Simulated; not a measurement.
# CrTe3: one candidate of a structure search, part 2 of 3

Where does this trial cell of CrTe3 go when cell and atoms are let free?

DFT PBE, scalar-relativistic, plane waves, PAW.

## 4. Another rough relaxation

The end of the coarse run is made exact in the group found at a tolerance of 0.06 Å and reduced to its primitive cell.

The input, input.yaml:

```yaml
crystal:
  lattice:
    - [6.381484862, 0.0, 0.0]
    - [-3.190742431, 5.5265280044, 0.0]
    - [0.0, 0.0, 3.2721992506]
  atoms:
    - { symbol: Cr, position: [0.0, 0.0, 0.0], spin: 4.68 }
    - { symbol: Te, position: [0.5, 0.0, 0.0] }
    - { symbol: Te, position: [0.0, 0.5, 0.0] }
    - { symbol: Te, position: [0.5, 0.5, 0.0] }
basis:
  ecutwfc: 420
kpoints:
  mp_grid: { grid: [3, 3, 6] }
hamiltonian:
  xc: pbe
scf:
  occupations: { method: gaussian, width: 0.1 }
  lower_state_search: "off"
output:
  forces: true
  stress: true
  eigenvalues: true
  populations: true
magnetization:
  spin_polarized: true
relax:
  adjacent_minimum: "off"
  f_tol: 0.04
  max_steps: 70
  cell: { stress_tol: 0.4 }
```

The run is started by

```
dft run input.yaml --threads 1 --pin off --max-ram 2560MiB --backend cpu --events-out ev --progress --plain --runs-dir out
```

The log of the run:

```text
Warning: RAYON_NUM_THREADS=1 ignored (pool sized by the plan → 1); use --threads N
Engine: dft, aarch64-unknown-linux-gnu
Pseudopotentials: kind: paw
Pseudopotential: Cr, paw, valence charge 14, recommended cutoff 420 eV (normal), Cr.paw
Pseudopotential: Te, paw, valence charge 16, recommended cutoff 420 eV (normal), Te.paw
Functional definition: PBE
  parameter kappa = 0.804
  parameter beta = 0.06672455060314922
  exchange = pbe_x(kappa = kappa, mu = beta*pi^2/3)
  correlation = pbe_c(beta = beta)
Crystal: 4 atoms, lattice volume = 115.402 Å³
Basis set: ecut = 420 eV, 2279 PW (Γ), exchange–correlation on 90×90×48 points (8 copies of the dense FFT grid, shifted against one another)
Bands: 41, of which v1, the nominal top of the filled ones, is band 31 counted from 1 (30 counted from 0)
Symmetry: 24 space group operations
Space group: P6/mmm (ITA 191), of the structure as read, at distance tolerance 4.9e-5 Å
Magnetic group: BNS 191.233 (UNI 1463), of the structure as read, at distance tolerance 4.9e-5 Å
k-points: 12 of 54
Non-local potential: Cr, projectors of the file, l = 0: 3, l = 1: 2, l = 2: 3, l = 3: 1
Non-local potential: Te, projectors of the file, l = 0: 2, l = 1: 2, l = 2: 2, l = 3: 2
PAW form: soft (Blöchl's): semilocal exchange-correlation on the pseudo side does not see the compensation charge
PAW one-centre angular grid: Cr, 590 points (default); XC on 64 Gauss nodes
PAW one-centre angular grid: Te, 590 points (default); XC on 64 Gauss nodes
Initial density: superposition of atomic densities (chi_scale 0.1, normalization cell)
Starting moments: Σ|m| = 4.68 μB on 1 of 4 sites
Initial wavefunctions: pseudopotential atomic-orbital guess
Functional: x = pbe(κ = 0.804, μ = 0.2195149727645171), c = pbe(β = 0.06672455060314922)
SCF iter   1: F=—  HF=-24315.823449 eV  |F-HF|=—  |Δ(HF+E_count)|=         —  Δρ=5.41e-2 (↑5.41e-2 ↓1.04e-2)  dr2=7.45e0  dr2_m=6.24e-1  M=3.769 μB ∫|m|=4.175 μB  β_m=0.30  ethr=3.10e-3  ⟨swp⟩=8.5  Hψ=4177  notcnv=0
preconditioner: auto → Kerker (q_TF=auto, 2.460 Å⁻¹)  [metal: Δε(μ)=0.101 eV  Ē_g=8.274 eV  σ=0.100 eV  W_gap=0.47  n_scr=32 (ndim 8)  ℏωp=16.9 eV  f_vac=0.000  D(μ)=2.50/eV (n_scr^D=14)]
spin=Collinear: Kerker preconditioning applied to the charge; magnetization (m = ρ↑ − ρ↓) channel mixes plain (no charge-response kernel on spin).
SCF iter   2: F=—  HF=-24315.378835 eV  |F-HF|=—  |Δ(HF+E_count)|=   4.45e-1  Δρ=2.13e-2 (↑2.13e-2 ↓7.20e-3)  dr2=5.92e-1  dr2_m=8.32e-2  M=4.491 μB ∫|m|=4.925 μB  β_m=0.30  ethr=3.10e-3  ⟨swp⟩=2.8  Hψ=2124  notcnv=0  defer=63
Mixer restart at iter 2: flushing history
spin-set hold released at iteration 2 (the charge has settled, or the pull on large starting moments outlasts its swing): the magnetisation degrees of freedom join the quasi-Newton model from the next iteration; the mixer history was flushed
SCF iter   3: F=—  HF=-24315.297288 eV  |F-HF|=—  |Δ(HF+E_count)|=   8.15e-2  Δρ=8.82e-3 (↑8.82e-3 ↓4.72e-3)  dr2=2.52e-1  dr2_m=2.70e-2  M=4.194 μB ∫|m|=4.772 μB  β_m=0.28  ethr=9.55e-4  ⟨swp⟩=2.5  Hψ=1969  notcnv=0  defer=68
SCF iter   4: F=—  HF=-24315.289334 eV  |F-HF|=—  |Δ(HF+E_count)|=   7.95e-3  Δρ=4.17e-3 (↑4.17e-3 ↓4.02e-3)  dr2=6.11e-2  dr2_m=6.10e-3  M=4.256 μB ∫|m|=4.842 μB  β_m=0.64  ethr=4.06e-4  ⟨swp⟩=1.7  Hψ=1006  notcnv=0  defer=68
SCF iter   5: F=—  HF=-24315.295571 eV  |F-HF|=—  |Δ(HF+E_count)|=   6.24e-3  Δρ=1.17e-3 (↑1.17e-3 ↓8.35e-4)  dr2=3.95e-3  dr2_m=2.72e-4  M=4.217 μB ∫|m|=4.922 μB  β_m=0.79  ethr=9.86e-5  ⟨swp⟩=2.0  Hψ=1776  notcnv=0  defer=68
SCF iter   6: F=—  HF=-24315.295882 eV  |F-HF|=—  |Δ(HF+E_count)|=   3.11e-4  Δρ=4.30e-4 (↑4.30e-4 ↓2.14e-4)  dr2=4.61e-4  dr2_m=4.93e-5  M=4.211 μB ∫|m|=4.938 μB  β_m=0.90  ethr=6.38e-6  ⟨swp⟩=2.2  Hψ=1506  notcnv=0  defer=68
SCF iter   7: F=—  HF=-24315.295939 eV  |F-HF|=—  |Δ(HF+E_count)|=   5.73e-5  Δρ=2.09e-4 (↑2.09e-4 ↓9.23e-5)  dr2=1.62e-4  dr2_m=8.74e-6  M=4.210 μB ∫|m|=4.937 μB  β_m=0.95  ethr=7.44e-7  ⟨swp⟩=2.0  Hψ=1337  notcnv=0  defer=68
SCF iter   8: F=—  HF=-24315.295968 eV  |F-HF|=—  |Δ(HF+E_count)|=   2.88e-5  Δρ=1.34e-4 (↑1.34e-4 ↓3.86e-5)  dr2=5.99e-5  dr2_m=4.58e-6  M=4.211 μB ∫|m|=4.938 μB  β_m=0.96  ethr=2.61e-7  ⟨swp⟩=1.9  Hψ=970  notcnv=0  defer=68
SCF iter   9: F=—  HF=-24315.295969 eV  |F-HF|=—  |Δ(HF+E_count)|=   1.21e-6  Δρ=5.35e-5 (↑5.35e-5 ↓1.26e-5)  dr2=9.31e-6  dr2_m=7.98e-7  M=4.212 μB ∫|m|=4.939 μB  β_m=0.94  ethr=9.66e-8  ⟨swp⟩=1.9  Hψ=1016  notcnv=0  defer=68
SCF iter  10: F=—  HF=-24315.295969 eV  |F-HF|=—  |Δ(HF+E_count)|=   4.80e-7  Δρ=1.86e-5 (↑1.86e-5 ↓3.83e-6)  dr2=9.36e-7  dr2_m=9.69e-8  M=4.212 μB ∫|m|=4.940 μB  β_m=0.88  ethr=1.50e-8  ⟨swp⟩=1.7  Hψ=980  notcnv=0  defer=68
SCF iter  11: F=-24315.295969 eV  HF=-24315.295969 eV  |F-HF|=4.08e-8  |Δ(HF+E_count)|=   5.41e-8  Δρ=5.26e-6 (↑5.26e-6 ↓1.80e-6)  dr2=7.37e-8  dr2_m=6.10e-9  M=4.213 μB ∫|m|=4.939 μB  ethr=1.61e-10  ⟨swp⟩=9.4  Hψ=4271  notcnv=0
SCF 1 converged in 11 iterations: F = -24315.295969 eV  dr2 = 7.37e-8
relax step   1: F+E_penalty+E_count = -24315.29596862 eV  Δ(F+E_penalty+E_count) = +0.000e0 eV  max|allowed force component| = 2.814e-29 eV/Å  Δτ_max = 0.0000 Å  P = +0.713 GPa  Ω = 115.402 Å³  (11 SCF iters, dr2 threshold 1.00e-7 eV, accepted)
Crystal: 4 atoms, lattice volume = 117.716 Å³
Basis set: ecut = 420 eV, 2291 PW (Γ), exchange–correlation on 90×90×48 points (8 copies of the dense FFT grid, shifted against one another)
Initial density: handed on by an earlier stage of this run
Starting moments: Σ|m| = 4.68 μB on 1 of 4 sites; this step starts from the density that it was given
Initial wavefunctions: those handed on with the density
iter 1 solved again at ethr=1.59e-6 eV; its pass at ethr=3.10e-3 eV (dr2=9.86e-4 eV) is discarded
SCF iter   1: F=—  HF=-24315.298898 eV  |F-HF|=—  |Δ(HF+E_count)|=         —  Δρ=1.58e-3 (↑1.58e-3 ↓8.10e-4)  dr2=1.01e-3  dr2_m=1.51e-3  M=4.207 μB ∫|m|=4.981 μB  β_m=0.30  ethr=1.59e-6  ⟨swp⟩=1.8  Hψ=5063  notcnv=0
preconditioner: auto → Kerker (q_TF=auto, 2.452 Å⁻¹)  [metal: Δε(μ)=0.073 eV  Ē_g=8.032 eV  σ=0.100 eV  W_gap=0.39  n_scr=32 (ndim 8)  ℏωp=16.8 eV  f_vac=0.000  D(μ)=3.48/eV (n_scr^D=32)]
spin=Collinear: Kerker preconditioning applied to the charge; magnetization (m = ρ↑ − ρ↓) channel mixes plain (no charge-response kernel on spin).
SCF iter   2: F=—  HF=-24315.299012 eV  |F-HF|=—  |Δ(HF+E_count)|=   1.13e-4  Δρ=6.14e-4 (↑6.04e-4 ↓6.14e-4)  dr2=1.32e-4  dr2_m=3.83e-4  M=4.200 μB ∫|m|=4.976 μB  β_m=0.38  ethr=1.59e-6  ⟨swp⟩=1.6  Hψ=1054  notcnv=0
SCF iter   3: F=—  HF=-24315.299135 eV  |F-HF|=—  |Δ(HF+E_count)|=   1.23e-4  Δρ=5.98e-4 (↑5.98e-4 ↓3.33e-4)  dr2=1.47e-4  dr2_m=2.24e-4  M=4.201 μB ∫|m|=4.979 μB  β_m=0.59  ethr=2.13e-7  ⟨swp⟩=2.0  Hψ=1140  notcnv=0
SCF iter   4: F=—  HF=-24315.299188 eV  |F-HF|=—  |Δ(HF+E_count)|=   5.36e-5  Δρ=9.63e-5 (↑9.63e-5 ↓4.49e-5)  dr2=3.24e-5  dr2_m=3.22e-6  M=4.198 μB ∫|m|=4.978 μB  β_m=0.80  ethr=2.13e-7  ⟨swp⟩=2.1  Hψ=1660  notcnv=0
SCF iter   5: F=—  HF=-24315.299188 eV  |F-HF|=—  |Δ(HF+E_count)|=   8.02e-7  Δρ=2.48e-5 (↑2.48e-5 ↓1.19e-5)  dr2=3.42e-6  dr2_m=1.66e-7  M=4.198 μB ∫|m|=4.979 μB  β_m=0.85  ethr=5.22e-8  ⟨swp⟩=1.2  Hψ=991  notcnv=0
SCF iter   6: F=-24315.299188 eV  HF=-24315.299188 eV  |F-HF|=1.85e-8  |Δ(HF+E_count)|=   3.65e-8  Δρ=4.87e-6 (↑4.61e-6 ↓4.87e-6)  dr2=1.27e-7  dr2_m=6.69e-9  M=4.199 μB ∫|m|=4.979 μB  ethr=6.45e-10  ⟨swp⟩=4.3  Hψ=3727  notcnv=0
SCF 2 converged in 6 iterations: F = -24315.299188 eV  dr2 = 1.27e-7
relax step   2: F+E_penalty+E_count = -24315.29918755 eV  Δ(F+E_penalty+E_count) = -3.219e-3 eV  max|allowed force component| = 7.363e-30 eV/Å  Δτ_max = 0.0000 Å  P = -0.261 GPa  Ω = 117.716 Å³  energy of the carried Pulay correction = -4.221e-4 eV  (6 SCF iters, dr2 threshold 4.00e-7 eV, accepted)
Initial wavefunctions: pseudopotential atomic-orbital guess (no wavefunctions were taken with the density)
iter 1 solved again at ethr=1.14e-7 eV; its pass at ethr=3.10e-3 eV (dr2=7.07e-5 eV) is discarded
SCF iter   1: F=—  HF=-24315.298839 eV  |F-HF|=—  |Δ(HF+E_count)|=         —  Δρ=1.11e-4 (↑1.11e-4 ↓8.52e-5)  dr2=1.10e-6  dr2_m=8.34e-7  M=4.199 μB ∫|m|=4.979 μB  β_m=0.30  ethr=1.14e-7  ⟨swp⟩=3.9  Hψ=6688  notcnv=0
preconditioner: auto → Kerker (q_TF=auto, 2.452 Å⁻¹)  [metal: Δε(μ)=0.067 eV  Ē_g=8.037 eV  σ=0.100 eV  W_gap=0.36  n_scr=32 (ndim 8)  ℏωp=16.8 eV  f_vac=0.000  D(μ)=3.46/eV (n_scr^D=32)]
spin=Collinear: Kerker preconditioning applied to the charge; magnetization (m = ρ↑ − ρ↓) channel mixes plain (no charge-response kernel on spin).
SCF iter   2: F=—  HF=-24315.299236 eV  |F-HF|=—  |Δ(HF+E_count)|=   3.96e-4  Δρ=7.86e-5 (↑7.86e-5 ↓6.00e-5)  dr2=6.57e-7  dr2_m=4.09e-7  M=4.199 μB ∫|m|=4.979 μB  β_m=0.60  ethr=1.78e-9  ⟨swp⟩=2.2  Hψ=1251  notcnv=0
SCF iter   3: F=—  HF=-24315.299622 eV  |F-HF|=—  |Δ(HF+E_count)|=   3.87e-4  Δρ=2.80e-5 (↑2.80e-5 ↓9.63e-6)  dr2=1.03e-6  dr2_m=1.65e-7  M=4.199 μB ∫|m|=4.979 μB  β_m=0.45  ethr=1.06e-9  ⟨swp⟩=2.1  Hψ=1668  notcnv=0
SCF iter   4: F=—  HF=-24315.299631 eV  |F-HF|=—  |Δ(HF+E_count)|=   8.45e-6  Δρ=2.34e-6 (↑2.34e-6 ↓2.10e-6)  dr2=2.22e-8  dr2_m=6.77e-10  M=4.199 μB ∫|m|=4.979 μB  β_m=0.71  ethr=1.06e-9  ⟨swp⟩=1.9  Hψ=1119  notcnv=0
SCF iter   5: F=—  HF=-24315.299626 eV  |F-HF|=—  |Δ(HF+E_count)|=   4.46e-6  Δρ=1.10e-6 (↑1.10e-6 ↓8.00e-7)  dr2=7.37e-9  dr2_m=1.67e-10  M=4.199 μB ∫|m|=4.979 μB  β_m=0.86  ethr=3.59e-11  ⟨swp⟩=2.0  Hψ=1464  notcnv=0
SCF iter   6: F=-24315.299626 eV  HF=-24315.299626 eV  |F-HF|=2.62e-10  |Δ(HF+E_count)|=   1.50e-8  Δρ=6.94e-7 (↑6.94e-7 ↓2.51e-7)  dr2=1.79e-9  dr2_m=1.02e-10  M=4.199 μB ∫|m|=4.979 μB  ethr=4.13e-12  ⟨swp⟩=5.2  Hψ=3209  notcnv=0
SCF 3 converged in 6 iterations: F = -24315.299626 eV  dr2 = 1.79e-9
relax step   3: F+E_penalty+E_count = -24315.29962640 eV  Δ(F+E_penalty+E_count) = -4.388e-4 eV  max|allowed force component| = 9.976e-30 eV/Å  Δτ_max = 0.0000 Å  P = -0.260 GPa  Ω = 117.716 Å³  stress off target by 2.99e-1 GPa  SCF on the basis re-selected at this cell (its energy is not comparable with the rows above)  (6 SCF iters)
basis re-selected at this cell: Δ(F+E_penalty+E_count) = -4.388e-4 eV, ΔP = +0.001 GPa vs the last step (what re-selecting the basis moved, of the pressure what is left beyond the Pulay correction that the steps carried, after the strain that the cell walked since its last selection, with what the two solves' SCF thresholds leave and, on support functions, any second-order correction that the steps lacked; it is no measure of the basis error at this ecutwfc). This SCF's stress stands 2.99e-1 GPa from its target on what of the cell is left free (relax.cell.stress_tol is 4.00e-1 GPa) and its largest allowed force component is 9.98e-30 eV/Å (relax.f_tol is 4.00e-2 eV/Å): within both
SCF converged after 6 iterations
Magnetization: 4.1989 μB (33.0995 up, 28.9005 down)
Absolute magnetization: 4.9819 μB (∫|ρ↑−ρ↓|, with the PAW one-centre terms)
Spin contamination: 0.3583 ħ² per cell (⟨S²⟩ above its minimum at these occupations)
Per-site moments (μB) at R_I (Å): [(4.212145576333434, 1.3264934835723938), (-0.10487595781712895, 1.3264934835723936), (-0.10487595781713109, 1.3264934835723938), (-0.10487595781713066, 1.3264934835723936)]
Free energy (F): -24315.299626 eV
Harris-Foulkes:  -24315.299626 eV  (|F-HF|=2.62e-10)
Internal energy: -24315.282351 eV  (E = F + TS)
E sigma→0 (E₀):  -24315.290989 eV
Entropy (-TS):   -0.017275 eV (-4.319 meV/atom)
Fermi energy:    9.777281 eV
--- Per-component energies (eV) ---
  E_band       = -1021.288087
  E_kinetic    = 881.449920
  E_local      = -5328.123246  (includes V_loc(G=0)·N_el)
  E_nonlocal   = -843.844475
  E_hartree    = 3070.903748
  E_xc         = -508.611455
  E_vxc        = -485.067312  (∫ρ·V_xc dr)
  E_paw        = -15187.654817  (= ΣΔE_a)
  E_vpaw       = -1387.511668  (= ΣTr[D̂ρ^β])
  E_aug_tail   = -0.000163  (compensation charges beyond the density's cutoff)
  E_ewald      = -6399.401863
  E_smearing   = -0.017275  (= −TS)
  E_closure    = -0.000000  (closes the sum)
  Σ components = -24315.299626   (vs F -24315.299626, Δ=0.00e0)
--- Forces (eV/Å), atoms counted from 1 ---
  atom   1  Cr     0.00000000    -0.00000000     0.00000000
  atom   2  Te     0.00000000     0.00000000     0.00000000
  atom   3  Te     0.00000000     0.00000000     0.00000000
  atom   4  Te     0.00000000     0.00000000     0.00000000
  max |Σ_I F_I| component: 1.06e-29 eV/Å
--- Stress (GPa, compression-positive) ---
       -0.239855      -0.000000       0.000000
        0.000000      -0.239855       0.000000
        0.000000       0.000000      -0.298981
  P = ⅓ Tr σ = -0.2596 GPa (-2.596 kbar)
--- Band table (eV; the first three rows and the last of 24) ---
  k-point 0 ↑: bands = ["-62.9855", "-34.3926", "-34.3753", "-34.3753", "-27.5677", "-27.5435", "-27.5435", "-27.5279", "-27.5123", "-27.5123", "-27.5028", "-27.5028", "-27.4973", "-27.4844", "-27.4844", "-27.4779", "-27.4779", "-27.4720", "-27.4683", "-3.6931", "-1.2116", "-1.2116", "3.4870", "4.8033", "4.8033", "6.9281", "8.4401", "8.4401", "8.4593", "8.7242", "8.7242", "10.4538", "10.4724", "11.4983", "11.4983", "12.4240", "12.4240", "15.6094", "16.3639", "16.4277", "16.4277"]
  k-point 1 ↑: bands = ["-62.9849", "-34.4008", "-34.3746", "-34.3746", "-27.5619", "-27.5397", "-27.5397", "-27.5310", "-27.5150", "-27.5150", "-27.4988", "-27.4988", "-27.4920", "-27.4809", "-27.4809", "-27.4807", "-27.4807", "-27.4747", "-27.4681", "-3.4110", "-0.9254", "-0.9254", "3.7478", "5.0705", "5.0705", "7.2473", "8.2937", "8.4667", "8.4667", "8.5497", "8.5497", "8.5934", "10.3427", "10.3427", "10.6994", "11.7604", "11.7604", "15.9500", "16.4536", "16.6300", "16.6300"]
  k-point 2 ↑: bands = ["-62.9839", "-34.4169", "-34.3732", "-34.3732", "-27.5527", "-27.5373", "-27.5345", "-27.5345", "-27.5205", "-27.5205", "-27.4939", "-27.4939", "-27.4864", "-27.4864", "-27.4801", "-27.4790", "-27.4680", "-27.4680", "-27.4678", "-2.7057", "-0.2018", "-0.2018", "4.3720", "5.2086", "5.7432", "5.7432", "7.5084", "7.5084", "8.1527", "8.1527", "8.5676", "8.5676", "8.6144", "9.0780", "11.2689", "12.3493", "12.3493", "13.1544", "14.2295", "14.4862", "14.4862"]
  k-point 11 ↓: bands = ["-58.9782", "-30.4838", "-30.4838", "-30.3281", "-27.5460", "-27.5421", "-27.5421", "-27.5362", "-27.5362", "-27.5268", "-27.5186", "-27.5179", "-27.5179", "-27.5138", "-27.5098", "-27.5098", "-27.4851", "-27.4851", "-27.4792", "-1.3606", "-1.3606", "0.0301", "4.8830", "4.8830", "6.0671", "6.6881", "6.8396", "6.8396", "9.3642", "9.3642", "10.7892", "11.4676", "11.4676", "11.5246", "12.5168", "12.5168", "12.9966", "14.1660", "14.1660", "16.1295", "16.5069"]
--- Relaxed structure (2 steps of the walk, 2 accepted, 1 SCFs on fresh bases) ---
  F+E_penalty+E_count = -24315.29962640 eV   max|allowed force component| = 9.976e-30 eV/Å   (the final SCF, on the basis selected at the relaxed cell)
  cell:  # Å, volume = 117.7159 Å³
    - [6.431483556714636, 2.692689847211946e-33, 0.0]
    - [-3.215741778357318, 5.56982814413677, -3.64365283155935e-35]
    - [0.0, -2.1573686146940965e-35, 3.2861104430816406]
  atoms:
    - { symbol: Cr, position: [2.0910215784763953e-35, -2.1054497033435748e-35, 3.217223493417518e-86] }
    - { symbol: Te, position: [0.5, 2.2506531311603757e-35, 4.5041128907845253e-85] }
    - { symbol: Te, position: [-2.7755575615628914e-17, 0.49999999999999994, 0.0] }
    - { symbol: Te, position: [0.5, 0.49999999999999994, 0.0] }
--- Löwdin populations: 4 sites ---
  site symbol       q [e]    m [muB]
     0     Cr     13.5966     4.5952
     1     Te     16.0522    -0.1459
     2     Te     16.0522    -0.1459
     3     Te     16.0522    -0.1459
  spilling = 0.003982 (of n_electrons = 62.000000)
```

Wall time 19 s (1 thread of Arm Neoverse V2, shared host); peak memory 0.44 GiB.

Step by step:

| step | energy from step 1 (eV/cell) | largest force component (eV/Å) | pressure (GPa) | volume (Å³) |
| --- | --- | --- | --- | --- |
| 1 | 0.0000 | 0.0000 | 0.71 | 115.40 |
| 2 | -0.0032 | 0.0000 | -0.26 | 117.72 |
| 3 | -0.0037 | 0.0000 | -0.26 | 117.72 |

Step 1 is the start. Step 3 repeats the geometry before it on a plane-wave basis chosen anew for that cell, so its energy need not be comparable with the rows above.

|  | before | after | change |
| --- | --- | --- | --- |
| a (Å) | 6.381 | 6.431 | +0.8 % |
| b (Å) | 6.381 | 6.431 | +0.8 % |
| c (Å) | 3.272 | 3.286 | +0.4 % |
| volume (Å³/atom) | 28.85 | 29.43 | +2.0 % |
| shortest distance (Å) | 3.191 | 3.216 | +0.8 % |
| space group (0.01 Å) | P6/mmm | P6/mmm | same |

Forces and stress were held to the start's 24 operations: a distortion of lower symmetry was not tested.

By site:

| atom | moment in the atom's sphere (μB) | Löwdin electrons |
| --- | --- | --- |
| Cr1 | 4.21 | 13.60 |
| Te2 | -0.10 | 16.05 |
| Te3 | -0.10 | 16.05 |
| Te4 | -0.10 | 16.05 |

The Löwdin counts miss 0.25 of the 62 electrons, which the atomic orbitals do not span, so they are no charges.

(Part 2 of 3 ends here.)
